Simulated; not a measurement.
# MgAu3: a listed cell, distorted in several ways

Program: an electronic-structure code. Level of theory: DFT PBEsol, scalar-relativistic, plane waves, PAW. These are calculated values, not measurements.

## (1) The starting structure

Symmetry: Pm-3m, No. 221, cubic system. Conventional cell: a = 4.107 Å, b = 4.107 Å, c = 4.107 Å, α = 90.00°, β = 90.00°, γ = 90.00°. Around Mg (site symmetry m-3m) lie 12 Au at 2.90 Å. Au (site symmetry 4/mmm) is surrounded by 4 Mg at 2.90 Å and 8 Au at 2.90 Å.

As a file:

```
Mg Au
1.0
     4.10653    0.00000    0.00000
     0.00000    4.10653    0.00000
     0.00000    0.00000    4.10653
Mg Au
1 3
Direct
  0.00000 0.00000 0.00000
  0.50000 0.50000 0.00000
  0.50000 0.00000 0.50000
  0.00000 0.50000 0.50000
```

The structure comes from the Materials Project (structure only).

## (2) Strain and moves within a subgroup

Against the listed cell: strain xx, yy, zz, yz, xz, xy = -0.6, -0.6, -0.6, +6.0, +6.0, +6.0 %.

Contents of input.yaml:

```yaml
crystal:
  lattice:
    - [4.0811079159, 0.2463916392, 0.2463916392]
    - [0.2463916392, 4.0811079159, 0.2463916392]
    - [0.2463916392, 0.2463916392, 4.0811079159]
  atoms:
    - { symbol: Mg, position: [0.0, 0.0, 0.0] }
    - { symbol: Au, position: [0.5, 0.5, 0.0] }
    - { symbol: Au, position: [0.5, 0.0, 0.5] }
    - { symbol: Au, position: [0.0, 0.5, 0.5] }
basis:
  ecutwfc: 420
kpoints:
  mp_grid: { grid: [9, 9, 9] }
hamiltonian:
  xc: pbesol
scf:
  occupations: { method: gaussian, width: 0.1 }
output:
  forces: true
  stress: true
  eigenvalues: true
  populations: true
```

Launch:

```console
$ dft run input.yaml --threads 1 --pin off --max-ram 1331MiB --backend cpu --events-out ev --progress --plain --runs-dir out
```

**Question.** How long does this run take on 1 thread of an x86-64 CPU, shared host, and how much memory does it need?

About 24 s, with a peak of 0.45 GiB.
